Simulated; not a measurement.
# CaSnO3: the cost of one run

Method: DFT PBE, scalar-relativistic, plane waves, PAW.

1 further run of the same task is left out (it didn't finish).

## (1) The structure to begin with

It takes space group P4/mmm (No. 123, tetragonal). The conventional cell has a = 3.982 Å, b = 3.982 Å, c = 6.150 Å, α = 90.00°, β = 90.00°, γ = 90.00°. Ca (site symmetry 4/mmm) is surrounded by 4 O at 1.99 Å. Sn (site symmetry 4/mmm) has 4 O at 2.82 Å and 2 Ca at 3.07 Å as nearest neighbours. Around O (site symmetry mmm) lie 2 Ca at 1.99 Å. O (site symmetry 4/mmm) has 4 Sn at 2.82 Å as nearest neighbours.

Structure file:

```cif
data_structure
_symmetry_space_group_name_H-M 'P 1'
_symmetry_Int_Tables_number 1
_cell_length_a 3.9824
_cell_length_b 3.9824
_cell_length_c 6.1498
_cell_angle_alpha 90.000
_cell_angle_beta 90.000
_cell_angle_gamma 90.000
_cell_volume 97.53
loop_
_atom_site_label
_atom_site_type_symbol
_atom_site_fract_x
_atom_site_fract_y
_atom_site_fract_z
_atom_site_occupancy
Ca1 Ca 0.50000 0.50000 0.00000 1
Sn1 Sn 0.50000 0.50000 0.50000 1
O1 O 0.00000 0.50000 0.00000 1
O2 O 0.50000 0.00000 0.00000 1
O3 O 0.00000 0.00000 0.50000 1
```

The cell is invented: random cell by space group and Wyckoff sites (P4/mmm, No. 123). The dimensions are guesses.

## (2) Probe: one point on a coarse mesh

File input.yaml:

```yaml
crystal:
  lattice:
    - [3.98244681, 0.0, 0.0]
    - [0.0, 3.98244681, 0.0]
    - [0.0, 0.0, 6.14977625]
  atoms:
    - { symbol: Ca, position: [0.5, 0.5, 0.0] }
    - { symbol: Sn, position: [0.5, 0.5, 0.5] }
    - { symbol: O, position: [0.0, 0.5, 0.0] }
    - { symbol: O, position: [0.5, 0.0, 0.0] }
    - { symbol: O, position: [0.0, 0.0, 0.5] }
basis:
  ecutwfc: 420
kpoints:
  mp_grid: { grid: [4, 4, 4] }
hamiltonian:
  xc: pbe
scf:
  occupations: { method: gaussian, width: 0.1 }
  lower_state_search: "off"
output:
  forces: true
  stress: true
  eigenvalues: true
```

Command:

```sh
$ dft run input.yaml --threads 1 --pin off --max-ram 2560MiB --backend cpu --events-out ev --progress --plain --runs-dir out
```

**Question.** How long does this run take on 1 thread of AMD EPYC 7R43 (Zen 3), shared host, and how much memory does it need?

About 5 s, with a peak of 0.41 GiB.
